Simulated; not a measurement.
**CH4B2Cl−: geometry optimisation**

Aim: relax CH4B2Cl− at this level.

Program: an electronic-structure code. Level of theory: RKS wB97X-V/def2-SVPD. These are calculated values, not measurements.

### 1 The system as given

SMILES `BB([CH2-])Cl`, 8 atoms, charge -1, spin multiplicity 1.

Atoms are counted from 1 here; the program's logs count them from 0.

Bond lengths: B1–B2 1.665 Å, B1–H5 1.231 Å, B1–H6 1.233 Å, B2–C3 1.469 Å, B2–Cl4 1.917 Å, C3–H7 1.105 Å, C3–H8 1.106 Å. Angles: B2–B1–H5 126.6°, B2–B1–H6 119.5°, H5–B1–H6 113.9°, B1–B2–C3 123.3°, B1–B2–Cl4 119.2°, C3–B2–Cl4 117.5°, B2–C3–H7 120.0°, B2–C3–H8 126.0°, H7–C3–H8 114.0°.

As a file:

```xyz
8

B    -0.3246    1.3684   -0.2179
B    -0.1434   -0.2788   -0.3789
C     0.4925   -1.1226    0.6413
Cl   -0.7840   -1.1406   -1.9671
H    -0.8397    2.1327   -1.0336
H     0.0830    1.9278    0.8028
H     0.8763   -0.6694    1.5737
H     0.6399   -2.2174    0.5796
```

### 2 Relaxation

Input file input.yaml:

```yaml
crystal:
  periodic: [false, false, false]
  atoms:
    - { symbol: B, position_ang: [-0.324563, 1.368364, -0.21791] }
    - { symbol: B, position_ang: [-0.143438, -0.278789, -0.378881] }
    - { symbol: C, position_ang: [0.49254, -1.122554, 0.641334] }
    - { symbol: Cl, position_ang: [-0.784018, -1.140589, -1.967088] }
    - { symbol: H, position_ang: [-0.839722, 2.132664, -1.033579] }
    - { symbol: H, position_ang: [0.082976, 1.927787, 0.802835] }
    - { symbol: H, position_ang: [0.876312, -0.669442, 1.573669] }
    - { symbol: H, position_ang: [0.639902, -2.217442, 0.579619] }
total_charge: -1
basis:
  gaussian: { orbitals: def2-SVPD }
hamiltonian:
  xc: { name: wB97X-V }
output:
  forces: true
relax:
  f_tol: 0.003
  max_steps: 120
```

Started as:

```bash
dft run input.yaml --threads 1 --pin off --max-ram 2560MiB --backend cpu --events-out ev --progress --plain --runs-dir out
```

Standard output:

```text
Warning: RAYON_NUM_THREADS=1 ignored (pool sized by the plan → 1); use --threads N
The last accepted step is kept in <dir> (removed where the run ends without a failure and the disk answers)
Engine: dft, aarch64-unknown-linux-gnu
Functional definition: wB97X-V
  parameter omega = 0.3/bohr
  parameter cx = 0.167
  parameter cx1 = 0.603
  parameter cx2 = 1.194
  parameter css0 = 0.556
  parameter css1 = -0.257
  parameter cos0 = 1.219
  parameter cos1 = -1.850
  parameter b = 6.0
  parameter c = 0.01
  exchange = spin_sum(e_x_unif_sr(omega)*poly(b97_u_x, 1 - cx, cx1, cx2)) + cx*exact_x_sr(omega) + exact_x_lr(omega)
  correlation = spin_sum(e_c_pw_same_spin*poly(b97_u_same, css0, css1))
      + integral(e_c_pw_opposite_spin*poly(b97_u_opposite, cos0, cos1)) + vv10(b, c)
1019 factors; their error is unknown
450 factors; integrals over basis functions are off by at most 4.8e-7 eV
mean field evaluation 1: about -14968.7016 eV, gradient 2.3e1 eV
mean field evaluation 2: about -14969.1601 eV, gradient 2.1e1 eV
mean field evaluation 4: about -14970.3678 eV, gradient 9.2e-1 eV
mean field evaluation 8: about -14970.4094 eV, gradient 1.3e-1 eV
mean field evaluation 16: about -14970.4094 eV, gradient 8.0e-5 eV
mean field -14970.40941277 eV, -550.1523986114 hartree, gradient 8.0e-5 eV, S^2 0.000000; 0 other end points of the search recorded, 0 dependent functions left out
the calculation of the forces begins
reference -14970.40941049 eV, -550.1523985274 hartree; 19, 19 occupied and 100, 100 virtual orbitals, 1019 factors
relax step   1: F+E_penalty+E_count = -14970.40941277 eV  Δ(F+E_penalty+E_count) = +0.000e0 eV  max|allowed force component| = 6.757e-1 eV/Å  Δτ_max = 0.0000 Å  (29 SCF iters, accepted)
these checks for a lower state are left out or cut short: starts, cluster_reference, orbital_swaps, neighbouring_geometries, increment
1019 factors; their error is unknown
450 factors; integrals over basis functions are off by at most 4.9e-7 eV
mean field -14970.41849374 eV, -550.1527323309 hartree, gradient 2.0e-5 eV, S^2 0.000000; 0 other end points of the search recorded, 0 dependent functions left out
the calculation of the forces begins
reference -14970.41849146 eV, -550.1527322470 hartree; 19, 19 occupied and 100, 100 virtual orbitals, 1019 factors
relax step   2: F+E_penalty+E_count = -14970.41849374 eV  Δ(F+E_penalty+E_count) = -9.081e-3 eV  max|allowed force component| = 1.864e-1 eV/Å  Δτ_max = 0.0127 Å  (35 SCF iters, accepted)
these checks for a lower state are left out or cut short: starts, cluster_reference, orbital_swaps, neighbouring_geometries, increment
1019 factors; their error is unknown
450 factors; integrals over basis functions are off by at most 4.8e-7 eV
mean field -14970.41888670 eV, -550.1527467720 hartree, gradient 1.9e-5 eV, S^2 0.000000; 0 other end points of the search recorded, 0 dependent functions left out
the calculation of the forces begins
reference -14970.41888442 eV, -550.1527466880 hartree; 19, 19 occupied and 100, 100 virtual orbitals, 1019 factors
relax step   3: F+E_penalty+E_count = -14970.41888670 eV  Δ(F+E_penalty+E_count) = -3.930e-4 eV  max|allowed force component| = 6.333e-2 eV/Å  Δτ_max = 0.0093 Å  (35 SCF iters, accepted)
these checks for a lower state are left out or cut short: starts, cluster_reference, orbital_swaps, neighbouring_geometries, increment
1019 factors; their error is unknown
450 factors; integrals over basis functions are off by at most 4.8e-7 eV
mean field evaluation 32: about -14970.3806 eV, gradient 3.1e-3 eV
mean field -14970.41891525 eV, -550.1527478211 hartree, gradient 1.9e-5 eV, S^2 0.000000; 0 other end points of the search recorded, 0 dependent functions left out
the calculation of the forces begins
reference -14970.41891297 eV, -550.1527477371 hartree; 19, 19 occupied and 100, 100 virtual orbitals, 1019 factors
relax step   4: F+E_penalty+E_count = -14970.41891525 eV  Δ(F+E_penalty+E_count) = -2.855e-5 eV  max|allowed force component| = 7.523e-2 eV/Å  Δτ_max = 0.0122 Å  (34 SCF iters, accepted)
these checks for a lower state are left out or cut short: starts, cluster_reference, orbital_swaps, neighbouring_geometries, increment
1019 factors; their error is unknown
450 factors; integrals over basis functions are off by at most 4.8e-7 eV
mean field -14970.41924585 eV, -550.1527599702 hartree, gradient 2.0e-5 eV, S^2 0.000000; 0 other end points of the search recorded, 0 dependent functions left out
the calculation of the forces begins
reference -14970.41924356 eV, -550.1527598863 hartree; 19, 19 occupied and 100, 100 virtual orbitals, 1019 factors
relax step   5: F+E_penalty+E_count = -14970.41924585 eV  Δ(F+E_penalty+E_count) = -3.306e-4 eV  max|allowed force component| = 4.776e-3 eV/Å  Δτ_max = 0.0059 Å  (35 SCF iters, accepted)
these checks for a lower state are left out or cut short: starts, cluster_reference, orbital_swaps, neighbouring_geometries, increment
1019 factors; their error is unknown
450 factors; integrals over basis functions are off by at most 4.8e-7 eV
mean field -14970.41924832 eV, -550.1527600611 hartree, gradient 6.5e-5 eV, S^2 0.000000; 0 other end points of the search recorded, 0 dependent functions left out
the calculation of the forces begins
reference -14970.41924604 eV, -550.1527599772 hartree; 19, 19 occupied and 100, 100 virtual orbitals, 1019 factors
relax step   6: F+E_penalty+E_count = -14970.41924832 eV  Δ(F+E_penalty+E_count) = -2.473e-6 eV  max|allowed force component| = 2.715e-3 eV/Å  Δτ_max = 0.0006 Å  (24 SCF iters, accepted)
1019 factors; their error is unknown
450 factors; integrals over basis functions are off by at most 4.8e-7 eV
mean field evaluation 64: about -14970.4192 eV, gradient 3.6e-4 eV
mean field -14970.41924832 eV, -550.1527600611 hartree, gradient 6.5e-5 eV, S^2 0.000000; 1 other end points of the search recorded, 0 dependent functions left out
the calculation of the forces begins
reference -14970.41924604 eV, -550.1527599772 hartree; 19, 19 occupied and 100, 100 virtual orbitals, 1019 factors
Total energy: -14970.41924604 eV, -550.1527599772 hartree
Atom 0 at    -0.322309     1.366242    -0.214234 Å, force     0.000099    -0.000105     0.001080 eV/Å
Atom 1 at    -0.138775    -0.292573    -0.375613 Å, force     0.000087     0.000387    -0.000534 eV/Å
Atom 2 at     0.491127    -1.118151     0.639591 Å, force     0.000227    -0.002715    -0.000316 eV/Å
Atom 3 at    -0.785107    -1.135605    -1.968972 Å, force     0.000130     0.000867     0.000246 eV/Å
Atom 4 at    -0.836040     2.125248    -1.025933 Å, force    -0.000304    -0.000803    -0.000535 eV/Å
Atom 5 at     0.082618     1.923115     0.799679 Å, force     0.000015     0.000937    -0.000316 eV/Å
Atom 6 at     0.870849    -0.661358     1.564177 Å, force     0.000037     0.000368     0.000042 eV/Å
Atom 7 at     0.637626    -2.206919     0.581304 Å, force    -0.000292     0.001065     0.000333 eV/Å
Dipole moment:    -0.048869    -0.134396    -0.143337 e Å
```

Wall time 94 s (1 thread of Arm Neoverse V1, shared host); peak memory 0.32 GiB.

Relaxation path:

```csv
step,energy from step 1 (eV),largest force component (eV/Å)
1,0.0000,0.6757
2,-0.0091,0.1864
3,-0.0095,0.0633
4,-0.0095,0.0752
5,-0.0098,0.0048
6,-0.0098,0.0027
```

Bonds that changed most:

```csv
bond,before (Å),after (Å),change (Å)
B2–C3,1.469,1.452,-0.017
B1–B2,1.665,1.677,+0.012
B1–H6,1.233,1.226,-0.008
B1–H5,1.231,1.224,-0.007
C3–H7,1.105,1.099,-0.006
C3–H8,1.106,1.100,-0.006
B2–Cl4,1.917,1.915,-0.002
```

### 3 Summary of results

```
             quantity      value
        energy gained  0.0098 eV
root mean square move    0.010 Å
```

In words: Bond lengths: B1–B2 1.677 Å, B1–H5 1.224 Å, B1–H6 1.226 Å, B2–C3 1.452 Å, B2–Cl4 1.915 Å, C3–H7 1.099 Å, C3–H8 1.100 Å. Angles: B2–B1–H5 126.5°, B2–B1–H6 119.5°, H5–B1–H6 113.9°, B1–B2–C3 122.9°, B1–B2–Cl4 118.6°, C3–B2–Cl4 118.5°, B2–C3–H7 120.1°, B2–C3–H8 125.7°, H7–C3–H8 114.2°. No frequencies were computed here.
